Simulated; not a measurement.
# SiGeO4: one candidate of a structure search

The task: take a trial cell of SiGeO4 to zero force and stress.

Computed with an electronic-structure code (DFT PBE, scalar-relativistic, plane waves, PAW, unless a step's input says otherwise).

## Step 1: The system as given

The structure is monoclinic, space group P2/m (No. 10). The conventional cell has a = 4.715 Å, b = 3.146 Å, c = 4.768 Å, α = 90.00°, β = 90.00°, γ = 90.00°. Si (site symmetry 2/m) is surrounded by 6 O at 2.00 to 2.08 Å. Ge (site symmetry 2/m) is surrounded by 6 O at 2.00 to 2.08 Å. O (site symmetry m) is surrounded by 1 Si at 2.00 Å and 2 Ge at 2.08 Å. O (site symmetry m) has 1 Ge at 2.00 Å and 2 Si at 2.08 Å as nearest neighbours.

As a file:

```
CELL_PARAMETERS angstrom
4.71509 0.00000 0.00000
0.00000 3.14598 0.00000
0.00000 0.00000 4.76839
ATOMIC_POSITIONS crystal
Si 0.00000 0.00000 0.00000
Ge 0.50000 0.50000 0.50000
O 0.29200 0.00000 0.30400
O 0.70800 0.00000 0.69600
O 0.20800 0.50000 0.80400
O 0.79200 0.50000 0.19600
```

The start is an ordering of an alloy on its end members' structure types: elements ordered on the sites of the GeO2 type, Si/Ge on Ge (P2/m, No. 10).

## Step 2: Probe: one point on a coarse mesh

input.yaml

```yaml
crystal:
  lattice:
    - [4.71509279, 0.0, 0.0]
    - [0.0, 3.14597564, 0.0]
    - [0.0, 0.0, 4.7683874]
  atoms:
    - { symbol: Si, position: [0.0, 0.0, 0.0] }
    - { symbol: Ge, position: [0.5, 0.5, 0.5] }
    - { symbol: O, position: [0.292, 0.0, 0.30399999] }
    - { symbol: O, position: [0.708, 0.0, 0.69600001] }
    - { symbol: O, position: [0.208, 0.5, 0.80399999] }
    - { symbol: O, position: [0.792, 0.5, 0.19600001] }
basis:
  ecutwfc: 420
kpoints:
  mp_grid: { grid: [4, 6, 4] }
hamiltonian:
  xc: pbe
scf:
  occupations: { method: gaussian, width: 0.1 }
  lower_state_search: "off"
output:
  forces: true
  stress: true
  eigenvalues: true
```

Started as:

```sh
$ dft run input.yaml --threads 1 --pin off --max-ram 2560MiB --backend cpu --events-out ev --progress --plain --runs-dir out
```

What it wrote, shortened:

```text
[...]
SCF converged after 7 iterations
Free energy (F): -7199.729482 eV
[...]
E sigma→0 (E₀):  -7199.729207 eV
Entropy (-TS):   -0.000549 eV (-0.092 meV/atom)
Fermi energy:    5.850444 eV
[...]
--- Forces (eV/Å), atoms counted from 1 ---
  atom   1  Si     0.00000000     0.00000000     0.00000000
  atom   2  Ge     0.00000000     0.00000000     0.00000000
  atom   3  O      0.03991512     0.00000000    -0.10431265
  atom   4  O     -0.03991512     0.00000000     0.10431265
  atom   5  O     -1.82342459     0.00000000     1.68365576
  atom   6  O      1.82342459     0.00000000    -1.68365576
[...]
--- Stress (GPa, compression-positive) ---
      -36.193808       0.000000      -2.361632
        0.000000     -43.074366       0.000000
       -2.361632       0.000000     -36.494714
  P = ⅓ Tr σ = -38.5876 GPa (-385.876 kbar)
--- Band table (eV; the first three rows and the last of 40) ---
  k-point 0: bands = ["-18.7900", "-18.7062", "-18.7049", "-18.6546", "-18.6537", "-13.0793", "-11.2292", "-11.2198", "-10.6804", "-3.3726", "1.3584", "1.4811", "1.9858", "2.5064", "2.9091", "3.8375", "4.1159", "4.1301", "4.9506", "5.2757", "5.2995", "5.9453", "10.1656", "10.9547", [...]
[...]
```

It took 10 s on 1 thread of Intel Xeon at 2.50GHz (Skylake/Cascade Lake), shared host; peak memory 0.38 GiB.

From the probe: pressure -38.6 GPa, largest force 2.48 eV/Å, gap on this mesh 0.22 eV. A cheap, loose relaxation comes first.

## Step 3: Coarse relaxation

input.yaml: that of step 2 with these lines changed.

```diff
@@ -25 +25,6 @@
   eigenvalues: true
+relax:
+  adjacent_minimum: "off"
+  f_tol: 0.04
+  max_steps: 70
+  cell: { stress_tol: 0.4 }
```

Started as:

```sh
$ dft run input.yaml --threads 1 --pin off --max-ram 2560MiB --backend cpu --events-out ev --progress --plain --runs-dir out
```

What it wrote:

```text
Warning: RAYON_NUM_THREADS=1 ignored (pool sized by the plan → 1); use --threads N
Engine: dft, x86_64-unknown-linux-gnu
Pseudopotentials: kind: paw
Pseudopotential: Si, paw, valence charge 4, recommended cutoff 420 eV (normal), Si.paw
Pseudopotential: Ge, paw, valence charge 14, recommended cutoff 420 eV (normal), Ge.paw
Pseudopotential: O, paw, valence charge 6, recommended cutoff 420 eV (normal), O.paw
Functional definition: PBE
  parameter kappa = 0.804
  parameter beta = 0.06672455060314922
  exchange = pbe_x(kappa = kappa, mu = beta*pi^2/3)
  correlation = pbe_c(beta = beta)
Crystal: 6 atoms, lattice volume = 70.732 Å³
Basis set: ecut = 420 eV, 1411 PW (Γ), exchange–correlation on 64×48×64 points (8 copies of the dense FFT grid, shifted against one another)
Bands: 27, of which v1, the nominal top of the filled ones, is band 21 counted from 1 (20 counted from 0)
Symmetry: 4 space group operations
Space group: P2/m (ITA 10), of the structure as read, at distance tolerance 4.1e-5 Å
k-points: 40 of 96
Non-local potential: Si, projectors of the file, l = 0: 2, l = 1: 2, l = 2: 2
Non-local potential: Ge, projectors of the file, l = 0: 2, l = 1: 2, l = 2: 3, l = 3: 1
Non-local potential: O, projectors of the file, l = 0: 2, l = 1: 2, l = 2: 1
PAW form: soft (Blöchl's): semilocal exchange-correlation on the pseudo side does not see the compensation charge
PAW one-centre angular grid: Si, 110 points (default); XC on 64 Gauss nodes
PAW one-centre angular grid: Ge, 590 points (default); XC on 64 Gauss nodes
PAW one-centre angular grid: O, 110 points (default); XC on 64 Gauss nodes
Initial density: superposition of atomic densities (neutral atoms: chi_scale 0, normalization atom), corrected by the library's trained network
Initial wavefunctions: pseudopotential atomic-orbital guess
Functional: x = pbe(κ = 0.804, μ = 0.2195149727645171), c = pbe(β = 0.06672455060314922)
SCF iter   1: F=—  HF=-7199.729351 eV  |F-HF|=—  |Δ(HF+E_count)|=         —  Δρ=3.09e-3  dr2=4.22e-3  ethr=1.77e-3  ⟨swp⟩=5.7  Hψ=4919  notcnv=0  defer=2
preconditioner: auto → Resta (q_TF=auto, 2.501 Å⁻¹)  ε∞=3.7  [insulator: Δε(μ)=0.226 eV  Ē_g=17.317 eV  σ=0.100 eV  W_gap=0.88  n_scr=18 (ndim 8)  ℏωp=28.6 eV  f_vac=0.012  D(μ)=0.11/eV (n_scr^D=0)  ε∞_Penn≈3.7]
SCF iter   2: F=—  HF=-7199.729174 eV  |F-HF|=—  |Δ(HF+E_count)|=   1.77e-4  Δρ=1.26e-3  dr2=7.77e-4  ethr=1.01e-5  ⟨swp⟩=2.6  Hψ=1982  notcnv=0  defer=2
SCF iter   3: F=—  HF=-7199.729348 eV  |F-HF|=—  |Δ(HF+E_count)|=   1.73e-4  Δρ=5.96e-4  dr2=1.91e-4  ethr=1.85e-6  ⟨swp⟩=2.6  Hψ=1773  notcnv=0  defer=2
SCF iter   4: F=—  HF=-7199.729380 eV  |F-HF|=—  |Δ(HF+E_count)|=   3.27e-5  Δρ=1.87e-4  dr2=2.25e-5  ethr=4.54e-7  ⟨swp⟩=2.6  Hψ=1742  notcnv=0  defer=2
SCF iter   5: F=—  HF=-7199.729481 eV  |F-HF|=—  |Δ(HF+E_count)|=   1.00e-4  Δρ=1.05e-4  dr2=6.31e-6  ethr=5.35e-8  ⟨swp⟩=2.0  Hψ=1500  notcnv=0  defer=2
SCF iter   6: F=—  HF=-7199.729481 eV  |F-HF|=—  |Δ(HF+E_count)|=   4.18e-7  Δρ=2.92e-5  dr2=3.56e-7  ethr=1.50e-8  ⟨swp⟩=2.0  Hψ=1424  notcnv=0  defer=2
SCF iter   7: F=-7199.729482 eV  HF=-7199.729482 eV  |F-HF|=6.81e-8  |Δ(HF+E_count)|=   5.72e-7  Δρ=8.29e-6  dr2=3.09e-8  ethr=2.38e-10  ⟨swp⟩=7.8  Hψ=4556  notcnv=0
SCF 1 converged in 7 iterations: F = -7199.729482 eV  dr2 = 3.09e-8
relax step   1: F+E_penalty+E_count = -7199.72948197 eV  Δ(F+E_penalty+E_count) = +0.000e0 eV  max|allowed force component| = 1.823e0 eV/Å  Δτ_max = 0.0000 Å  P = -38.588 GPa  Ω = 70.732 Å³  (7 SCF iters, dr2 threshold 1.00e-7 eV, accepted)
Crystal: 6 atoms, lattice volume = 61.760 Å³
Basis set: ecut = 420 eV, 1203 PW (Γ), exchange–correlation on 64×48×64 points (8 copies of the dense FFT grid, shifted against one another)
Initial density: handed on by an earlier stage of this run
Initial wavefunctions: those handed on with the density
iter 1 solved again at ethr=6.57e-4 eV; its pass at ethr=3.10e-3 eV (dr2=2.76e-1 eV) is discarded
SCF iter   1: F=—  HF=-7202.012819 eV  |F-HF|=—  |Δ(HF+E_count)|=         —  Δρ=2.48e-2  dr2=2.72e-1  ethr=6.57e-4  ⟨swp⟩=1.0  Hψ=5685  notcnv=0
preconditioner: auto → Resta (q_TF=auto, 2.558 Å⁻¹)  ε∞=3.6  [insulator: Δε(μ)=0.734 eV  Ē_g=18.970 eV  σ=0.100 eV  W_gap=1.00  n_scr=18 (ndim 8)  ℏωp=30.6 eV  f_vac=0.000  D(μ)=0.00/eV (n_scr^D=0)  ε∞_Penn≈3.6]
SCF iter   2: F=—  HF=-7201.943097 eV  |F-HF|=—  |Δ(HF+E_count)|=   6.97e-2  Δρ=8.75e-3  dr2=2.48e-2  ethr=6.49e-4  ⟨swp⟩=2.0  Hψ=1802  notcnv=0
SCF iter   3: F=—  HF=-7201.941613 eV  |F-HF|=—  |Δ(HF+E_count)|=   1.48e-3  Δρ=4.31e-3  dr2=7.64e-3  ethr=5.90e-5  ⟨swp⟩=1.0  Hψ=1080  notcnv=0
SCF iter   4: F=—  HF=-7201.941970 eV  |F-HF|=—  |Δ(HF+E_count)|=   3.57e-4  Δρ=9.41e-4  dr2=4.68e-4  ethr=1.82e-5  ⟨swp⟩=2.7  Hψ=1870  notcnv=0
SCF iter   5: F=—  HF=-7201.941895 eV  |F-HF|=—  |Δ(HF+E_count)|=   7.47e-5  Δρ=4.22e-4  dr2=6.64e-5  ethr=1.11e-6  ⟨swp⟩=2.0  Hψ=1916  notcnv=0
SCF iter   6: F=—  HF=-7201.941963 eV  |F-HF|=—  |Δ(HF+E_count)|=   6.78e-5  Δρ=2.92e-4  dr2=4.23e-5  ethr=1.58e-7  ⟨swp⟩=2.0  Hψ=1716  notcnv=0
SCF iter   7: F=—  HF=-7201.941954 eV  |F-HF|=—  |Δ(HF+E_count)|=   8.29e-6  Δρ=4.45e-5  dr2=9.27e-7  ethr=1.01e-7  ⟨swp⟩=2.0  Hψ=1915  notcnv=0
SCF iter   8: F=-7201.941956 eV  HF=-7201.941956 eV  |F-HF|=5.95e-8  |Δ(HF+E_count)|=   1.07e-6  Δρ=1.05e-5  dr2=5.13e-8  ethr=1.43e-9  ⟨swp⟩=5.2  Hψ=4449  notcnv=0
SCF 2 converged in 8 iterations: F = -7201.941956 eV  dr2 = 5.13e-8
relax step   2: F+E_penalty+E_count = -7201.94195558 eV  Δ(F+E_penalty+E_count) = -2.212e0 eV  max|allowed force component| = 1.135e0 eV/Å  Δτ_max = 0.0660 Å  P = -28.704 GPa  Ω = 61.760 Å³  energy of the carried Pulay correction = +4.061e-2 eV  (8 SCF iters, dr2 threshold 6.00e-7 eV, accepted)
Crystal: 6 atoms, lattice volume = 55.276 Å³
Basis set: ecut = 420 eV, 1073 PW (Γ), exchange–correlation on 64×48×64 points (8 copies of the dense FFT grid, shifted against one another)
iter 1 solved again at ethr=5.74e-4 eV; its pass at ethr=3.10e-3 eV (dr2=2.41e-1 eV) is discarded
SCF iter   1: F=—  HF=-7203.027929 eV  |F-HF|=—  |Δ(HF+E_count)|=         —  Δρ=2.40e-2  dr2=2.40e-1  ethr=5.74e-4  ⟨swp⟩=1.1  Hψ=5695  notcnv=0
preconditioner: auto → none  [insulator: Δε(μ)=2.169 eV  Ē_g=20.351 eV  σ=0.100 eV  W_gap=1.00  n_scr=10 (ndim 8)  ℏωp=32.4 eV  f_vac=0.000  D(μ)=0.00/eV (n_scr^D=0)  ε∞_Penn≈3.5]
SCF iter   2: F=—  HF=-7202.955690 eV  |F-HF|=—  |Δ(HF+E_count)|=   7.22e-2  Δρ=6.50e-3  dr2=1.38e-2  ethr=5.71e-4  ⟨swp⟩=2.0  Hψ=1749  notcnv=0
SCF iter   3: F=—  HF=-7202.954479 eV  |F-HF|=—  |Δ(HF+E_count)|=   1.21e-3  Δρ=2.05e-3  dr2=8.88e-4  ethr=3.29e-5  ⟨swp⟩=2.6  Hψ=1659  notcnv=0
SCF iter   4: F=—  HF=-7202.954776 eV  |F-HF|=—  |Δ(HF+E_count)|=   2.97e-4  Δρ=1.58e-4  dr2=9.39e-6  ethr=2.11e-6  ⟨swp⟩=2.2  Hψ=1907  notcnv=0
SCF iter   5: F=—  HF=-7202.954800 eV  |F-HF|=—  |Δ(HF+E_count)|=   2.43e-5  Δρ=4.06e-5  dr2=8.19e-7  ethr=2.24e-8  ⟨swp⟩=2.0  Hψ=1915  notcnv=0
SCF iter   6: F=-7202.954800 eV  HF=-7202.954800 eV  |F-HF|=4.30e-10  |Δ(HF+E_count)|=   2.82e-7  Δρ=9.26e-6  dr2=2.13e-8  ethr=1.43e-9  ⟨swp⟩=5.8  Hψ=4523  notcnv=0
SCF 3 converged in 6 iterations: F = -7202.954800 eV  dr2 = 2.13e-8
relax step   3: F+E_penalty+E_count = -7202.95479993 eV  Δ(F+E_penalty+E_count) = -1.013e0 eV  max|allowed force component| = 1.572e-1 eV/Å  Δτ_max = 0.0486 Å  P = -9.422 GPa  Ω = 55.276 Å³  energy of the carried Pulay correction = +7.356e-2 eV  (6 SCF iters, dr2 threshold 6.00e-7 eV, accepted)
[... 13 lines left out ...]
relax step   4: F+E_penalty+E_count = -7202.99477566 eV  Δ(F+E_penalty+E_count) = -3.998e-2 eV  max|allowed force component| = 7.971e-1 eV/Å  Δτ_max = 0.0457 Å  P = +3.531 GPa  Ω = 52.706 Å³  energy of the carried Pulay correction = +8.759e-2 eV  (6 SCF iters, dr2 threshold 6.00e-7 eV, accepted)
[... 12 lines left out ...]
relax step   5: F+E_penalty+E_count = -7203.04968773 eV  Δ(F+E_penalty+E_count) = -5.491e-2 eV  max|allowed force component| = 1.744e-1 eV/Å  Δτ_max = 0.0349 Å  P = +0.896 GPa  Ω = 53.201 Å³  energy of the carried Pulay correction = +8.484e-2 eV  (6 SCF iters, dr2 threshold 6.00e-7 eV, accepted)
[... 12 lines left out ...]
relax step   6: F+E_penalty+E_count = -7203.05172345 eV  Δ(F+E_penalty+E_count) = -2.036e-3 eV  max|allowed force component| = 1.356e-2 eV/Å  Δτ_max = 0.0116 Å  P = +0.029 GPa  Ω = 53.382 Å³  energy of the carried Pulay correction = +8.384e-2 eV  (6 SCF iters, dr2 threshold 6.00e-7 eV, accepted)
[... 13 lines left out ...]
relax step   7: F+E_penalty+E_count = -7203.05192391 eV  Δ(F+E_penalty+E_count) = -2.005e-4 eV  max|allowed force component| = 8.472e-3 eV/Å  Δτ_max = 0.0018 Å  P = +0.056 GPa  Ω = 53.385 Å³  energy of the carried Pulay correction = +8.383e-2 eV  (6 SCF iters, dr2 threshold 6.00e-7 eV, accepted)
[... 12 lines left out ...]
relax step   8: F+E_penalty+E_count = -7203.02861903 eV  Δ(F+E_penalty+E_count) = +2.330e-2 eV  max|allowed force component| = 6.536e-3 eV/Å  Δτ_max = 0.0000 Å  P = -0.801 GPa  Ω = 53.385 Å³  stress off target by 8.36e-1 GPa  SCF on the basis re-selected at this cell (its energy is not comparable with the rows above)  (6 SCF iters)
[... 13 lines left out ...]
relax step   9: F+E_penalty+E_count = -7203.03016261 eV  Δ(F+E_penalty+E_count) = -1.544e-3 eV  max|allowed force component| = 4.028e-3 eV/Å  Δτ_max = 0.0011 Å  P = +0.010 GPa  Ω = 53.202 Å³  energy of the carried Pulay correction = +1.066e-3 eV  (6 SCF iters, dr2 threshold 6.00e-7 eV, accepted)
iter 1 solved again at ethr=7.10e-8 eV; its pass at ethr=3.10e-3 eV (dr2=2.98e-5 eV) is discarded
SCF iter   1: F=—  HF=-7203.029136 eV  |F-HF|=—  |Δ(HF+E_count)|=         —  Δρ=3.59e-5  dr2=9.94e-8  ethr=7.10e-8  ⟨swp⟩=3.0  Hψ=7577  notcnv=0
preconditioner: auto → none  [insulator: Δε(μ)=2.716 eV  Ē_g=20.816 eV  σ=0.100 eV  W_gap=1.00  n_scr=10 (ndim 8)  ℏωp=33.0 eV  f_vac=0.000  D(μ)=0.00/eV (n_scr^D=0)  ε∞_Penn≈3.5]
SCF iter   2: F=—  HF=-7203.029163 eV  |F-HF|=—  |Δ(HF+E_count)|=   2.65e-5  Δρ=1.62e-5  dr2=1.95e-8  ethr=2.37e-10  ⟨swp⟩=2.0  Hψ=1880  notcnv=0
iter 3 did not close the SCF: its close was put off for the readings that it lacked (scf_convergence_deferred on its scf_iter line)
SCF iter   3: F=-7203.029163 eV  HF=-7203.029163 eV  |F-HF|=1.87e-9  |Δ(HF+E_count)|=   4.28e-8  Δρ=3.72e-6  dr2=1.23e-9  ethr=4.64e-11  ⟨swp⟩=2.0  Hψ=1511  notcnv=0
iter 4 did not close the SCF: its close was put off for the readings that it lacked (scf_convergence_deferred on its scf_iter line)
SCF iter   4: F=-7203.029163 eV  HF=-7203.029163 eV  |F-HF|=2.73e-11  |Δ(HF+E_count)|=   2.33e-9  Δρ=4.10e-7  dr2=2.97e-11  ethr=2.93e-12  ⟨swp⟩=2.0  Hψ=1710  notcnv=0
iter 5 did not close the SCF: its close was put off for the readings that it lacked (scf_convergence_deferred on its scf_iter line)
SCF iter   5: F=-7203.029163 eV  HF=-7203.029163 eV  |F-HF|=2.73e-12  |Δ(HF+E_count)|=  3.00e-11  Δρ=1.26e-7  dr2=2.88e-12  ethr=1.00e-12  ⟨swp⟩=1.0  Hψ=1080  notcnv=0
iter 6 did not close the SCF: its close was put off for the readings that it lacked (scf_convergence_deferred on its scf_iter line)
SCF iter   6: F=-7203.029163 eV  HF=-7203.029163 eV  |F-HF|=0.00e0  |Δ(HF+E_count)|=  4.55e-12  Δρ=1.46e-8  dr2=1.63e-13  ethr=1.00e-12  ⟨swp⟩=1.0  Hψ=1080  notcnv=0
SCF iter   7: F=-7203.029163 eV  HF=-7203.029163 eV  |F-HF|=1.82e-12  |Δ(HF+E_count)|=    0.00e0  Δρ=3.54e-9  dr2=5.42e-15  ethr=1.00e-12  ⟨swp⟩=1.1  Hψ=2358  notcnv=0
SCF 10 converged in 7 iterations: F = -7203.029163 eV  dr2 = 5.42e-15
relax step  10: F+E_penalty+E_count = -7203.02916292 eV  Δ(F+E_penalty+E_count) = +9.997e-4 eV  max|allowed force component| = 3.985e-3 eV/Å  Δτ_max = 0.0000 Å  P = -0.018 GPa  Ω = 53.202 Å³  stress off target by 4.29e-2 GPa  SCF on the basis re-selected at this cell (its energy is not comparable with the rows above)  (7 SCF iters)
basis re-selected at this cell: Δ(F+E_penalty+E_count) = +9.997e-4 eV, ΔP = -0.029 GPa vs the last step (what re-selecting the basis moved, of the pressure what is left beyond the Pulay correction that the steps carried, after the strain that the cell walked since its last selection, with what the two solves' SCF thresholds leave and, on support functions, any second-order correction that the steps lacked; it is no measure of the basis error at this ecutwfc). This SCF's stress stands 4.29e-2 GPa from its target on what of the cell is left free (relax.cell.stress_tol is 4.00e-1 GPa) and its largest allowed force component is 3.99e-3 eV/Å (relax.f_tol is 4.00e-2 eV/Å): within both
SCF converged after 7 iterations
Free energy (F): -7203.029163 eV
Harris-Foulkes:  -7203.029163 eV  (|F-HF|=1.82e-12)
Internal energy: -7203.029163 eV  (E = F + TS)
E sigma→0 (E₀):  -7203.029163 eV
Fermi energy:    11.247666 eV
--- Per-component energies (eV) ---
  E_band       = -82.161999
  E_kinetic    = 869.210895
  E_local      = -3606.926503  (includes V_loc(G=0)·N_el)
  E_nonlocal   = 639.896135
  E_hartree    = 1490.039934
  E_xc         = -427.328939
  E_vxc        = -491.001496  (∫ρ·V_xc dr)
  E_paw        = -3174.757783  (= ΣΔE_a)
  E_vpaw       = -473.431367  (= ΣTr[D̂ρ^β])
  E_aug_tail   = 0.010467  (compensation charges beyond the density's cutoff)
  E_ewald      = -2993.173369
  E_smearing   = -0.000000  (= −TS)
  E_closure    = 0.000000  (closes the sum)
  Σ components = -7203.029163   (vs F -7203.029163, Δ=0.00e0)
--- Forces (eV/Å), atoms counted from 1 ---
  atom   1  Si     0.00000000     0.00000000     0.00000000
  atom   2  Ge     0.00000000     0.00000000     0.00000000
  atom   3  O     -0.00286069     0.00000000    -0.00361044
  atom   4  O      0.00286069     0.00000000     0.00361044
  atom   5  O      0.00398547     0.00000000    -0.00388029
  atom   6  O     -0.00398547     0.00000000     0.00388029
  max |Σ_I F_I| component: 4.34e-19 eV/Å
--- Stress (GPa, compression-positive) ---
       -0.034674       0.000000       0.002861
        0.000000       0.021384       0.000000
        0.002861       0.000000      -0.041916
  P = ⅓ Tr σ = -0.0184 GPa (-0.184 kbar)
--- Band table (eV; the first three rows and the last of 40) ---
  k-point 0: bands = ["-14.7829", "-14.5040", "-14.4663", "-14.4027", "-14.4015", "-11.5488", "-8.6817", "-8.1789", "-7.9534", "-0.4863", "3.8228", "4.4604", "4.7963", "4.8941", "5.7897", "7.1243", "7.4487", "7.6772", "9.0305", "9.0686", "9.8897", "12.6057", "16.2657", "17.1516", "17.4844", "20.5683", "20.7859"]
  k-point 1: bands = ["-14.7858", "-14.5041", "-14.4680", "-14.4017", "-14.4016", "-11.2632", "-9.3297", "-8.2874", "-7.6166", "-0.0218", "2.9419", "4.4396", "5.1339", "5.4401", "6.5639", "6.6667", "7.3060", "7.8864", "7.9693", "9.0141", "9.4921", "13.6454", "16.4577", "17.4609", "17.6170", "20.9289", "21.0737"]
  k-point 2: bands = ["-14.7887", "-14.5042", "-14.4696", "-14.4017", "-14.4008", "-10.5612", "-10.3380", "-8.0785", "-7.6557", "0.9351", "1.5906", "5.3318", "5.6890", "5.9139", "6.1311", "6.4207", "6.9313", "7.3401", "8.0648", "8.9744", "9.0145", "14.7590", "16.3538", "17.8954", "18.2111", "19.6795", "21.7414"]
  k-point 39: bands = ["-14.8660", "-14.5518", "-14.4718", "-14.3862", "-14.3588", "-9.0320", "-8.8427", "-7.7245", "-7.5747", "-0.3879", "-0.2188", "2.6127", "2.8585", "5.6562", "5.7946", "6.1483", "6.2635", "8.3530", "8.3619", "8.4204", "8.8007", "14.2757", "16.0940", "19.3636", "20.5722", "20.8501", "22.3065"]
--- Relaxed structure (8 steps of the walk, 8 accepted, 2 SCFs on fresh bases) ---
  F+E_penalty+E_count = -7203.02916292 eV   max|allowed force component| = 3.985e-3 eV/Å   (the final SCF, on the basis selected at the relaxed cell)
  cell:  # Å, volume = 53.2020 Å³
    - [4.360439742284488, 0.0, -0.026202712459417656]
    - [0.0, 2.797995778178273, 0.0]
    - [-0.02649888125262327, 0.0, 4.3608011204935]
  atoms:
    - { symbol: Si, position: [5.3653346430385807e-20, 0.0, -1.2126555796597726e-19] }
    - { symbol: Ge, position: [0.5, 0.5, 0.5000000000000001] }
    - { symbol: O, position: [0.29725891803772025, 0.0, 0.297340974208337] }
    - { symbol: O, position: [0.7027410819622797, 0.0, 0.702659025791663] }
    - { symbol: O, position: [0.1846315006058836, 0.5, 0.8154341688105786] }
    - { symbol: O, position: [0.8153684993941163, 0.5, 0.18456583118942146] }
```

Run time: 95 s. Hardware: 1 thread of Intel Xeon at 2.50GHz (Skylake/Cascade Lake), shared host; peak memory 0.41 GiB.

Relaxation path:

| step | E - E(step 1) (eV/cell) | largest force component (eV/Å) | pressure (GPa) | volume (Å³) |
| --- | --- | --- | --- | --- |
| 1 | 0.0000 | 1.8234 | -38.59 | 70.73 |
| 2 | -2.2125 | 1.1349 | -28.70 | 61.76 |
| 3 | -3.2253 | 0.1572 | -9.42 | 55.28 |
| 4 | -3.2653 | 0.7971 | 3.53 | 52.71 |
| 5 | -3.3202 | 0.1744 | 0.90 | 53.20 |
| 6 | -3.3222 | 0.0136 | 0.03 | 53.38 |
| 7 | -3.3224 | 0.0085 | 0.06 | 53.38 |
| 8 | -3.2991 | 0.0065 | -0.80 | 53.38 |
| 9 | -3.3007 | 0.0040 | 0.01 | 53.20 |
| 10 | -3.2997 | 0.0040 | -0.02 | 53.20 |

Step 1 is the start. Steps 8, 10 each repeat the geometry before them on a plane-wave basis chosen anew, so the energy can jump there without any move.

|  | before | after | change |
| --- | --- | --- | --- |
| a (Å) | 4.715 | 4.361 | -7.5 % |
| b (Å) | 3.146 | 2.798 | -11.1 % |
| c (Å) | 4.768 | 4.361 | -8.5 % |
| β (°) | 90.00 | 90.69 | +0.8 % |
| volume (Å³/atom) | 11.79 | 8.87 | -24.8 % |
| shortest distance (Å) | 1.999 | 1.808 | -9.6 % |
| space group (0.01 Å) | P2/m | Cmmm | changed |

(Part 1 of 2 ends here.)
